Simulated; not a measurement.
**MgTeWO2: a trial structure relaxed**

Aim: relax a trial structure of MgTeWO2 and see where it ends.

Method: DFT PBE, scalar-relativistic, plane waves, PAW.

1 further run of the same task is left out (set aside as unsound or not needed).

**1. The starting structure**

Symmetry: P4/mmm, No. 123, tetragonal system. The conventional cell has a = 4.392 Å, b = 4.392 Å, c = 4.392 Å, α = 90.00°, β = 90.00°, γ = 90.00°. Around Mg (site symmetry 4/mmm) lie 4 Te at 3.11 Å and 8 O at 3.11 Å. Te (site symmetry 4/mmm) is surrounded by 2 W at 2.20 Å and 4 Mg at 3.11 Å. W (site symmetry 4/mmm) is surrounded by 2 Te at 2.20 Å and 4 O at 2.20 Å. O (site symmetry mmm) has 2 W at 2.20 Å and 4 Mg at 3.11 Å as nearest neighbours.

As a file:

```cif
data_structure
_symmetry_space_group_name_H-M 'P4/mmm'
_symmetry_Int_Tables_number 123
_cell_length_a 4.3924
_cell_length_b 4.3924
_cell_length_c 4.3924
_cell_angle_alpha 90.000
_cell_angle_beta 90.000
_cell_angle_gamma 90.000
_cell_volume 84.74
loop_
_atom_site_label
_atom_site_type_symbol
_atom_site_symmetry_multiplicity
_atom_site_Wyckoff_symbol
_atom_site_fract_x
_atom_site_fract_y
_atom_site_fract_z
_atom_site_occupancy
Mg1 Mg 1 d 0.50000 0.50000 0.50000 1
Te1 Te 1 b 0.00000 0.00000 0.50000 1
W1 W 1 a 0.00000 0.00000 0.00000 1
O1 O 2 f 0.50000 0.00000 0.00000 1
```

A structure generator made this guess: ordered mixture on the anion sites of perovskite (P4/mmm, No. 123). Lengths come from tabulated atomic sizes and are only a guess.

**2. A first look at the guess**

Input file input.yaml:

```yaml
crystal:
  lattice:
    - [4.3924041, 0.0, 0.0]
    - [0.0, 4.3924041, 0.0]
    - [0.0, 0.0, 4.3924041]
  atoms:
    - { symbol: Mg, position: [0.5, 0.5, 0.5] }
    - { symbol: Te, position: [0.0, 0.0, 0.5] }
    - { symbol: W, position: [0.0, 0.0, 0.0] }
    - { symbol: O, position: [0.5, 0.0, 0.0] }
    - { symbol: O, position: [0.0, 0.5, 0.0] }
basis:
  ecutwfc: 420
kpoints:
  mp_grid: { grid: [4, 4, 4] }
hamiltonian:
  xc: pbe
scf:
  occupations: { method: gaussian, width: 0.1 }
  lower_state_search: "off"
output:
  forces: true
  stress: true
  eigenvalues: true
```

The run is started by

```
$ dft run input.yaml --threads 1 --pin off --max-ram 2048MiB --backend cpu --events-out ev --progress --plain --runs-dir out
```

Log, shortened:

```text
[...]
SCF converged after 8 iterations
Free energy (F): -20416.591572 eV
[...]
E sigma→0 (E₀):  -20416.573954 eV
Entropy (-TS):   -0.035237 eV (-7.047 meV/atom)
Fermi energy:    10.968926 eV
[...]
--- Forces (eV/Å), atoms counted from 1 ---
  atom   1  Mg    -0.00000000    -0.00000000     0.00000000
  atom   2  Te     0.00000000     0.00000000     0.00000000
  atom   3  W      0.00000000     0.00000000     0.00000000
  atom   4  O      0.00000000     0.00000000     0.00000000
  atom   5  O      0.00000000     0.00000000     0.00000000
[...]
--- Stress (GPa, compression-positive) ---
      -19.276993       0.000000       0.000000
        0.000000     -19.276993       0.000000
        0.000000       0.000000     104.072632
  P = ⅓ Tr σ = 21.8395 GPa (218.395 kbar)
--- Band table (eV; the first three rows and the last of 18) ---
[...]
```

Run time: 3.2 s. Hardware: 1 thread of AMD EPYC 7R43 (Zen 3), shared host; peak memory 0.44 GiB.

From the probe: pressure 21.8 GPa, largest force 0.00 eV/Å, gap on this mesh none (metal). A cheap, loose relaxation comes first.

(Continued in part 2 of 4.)
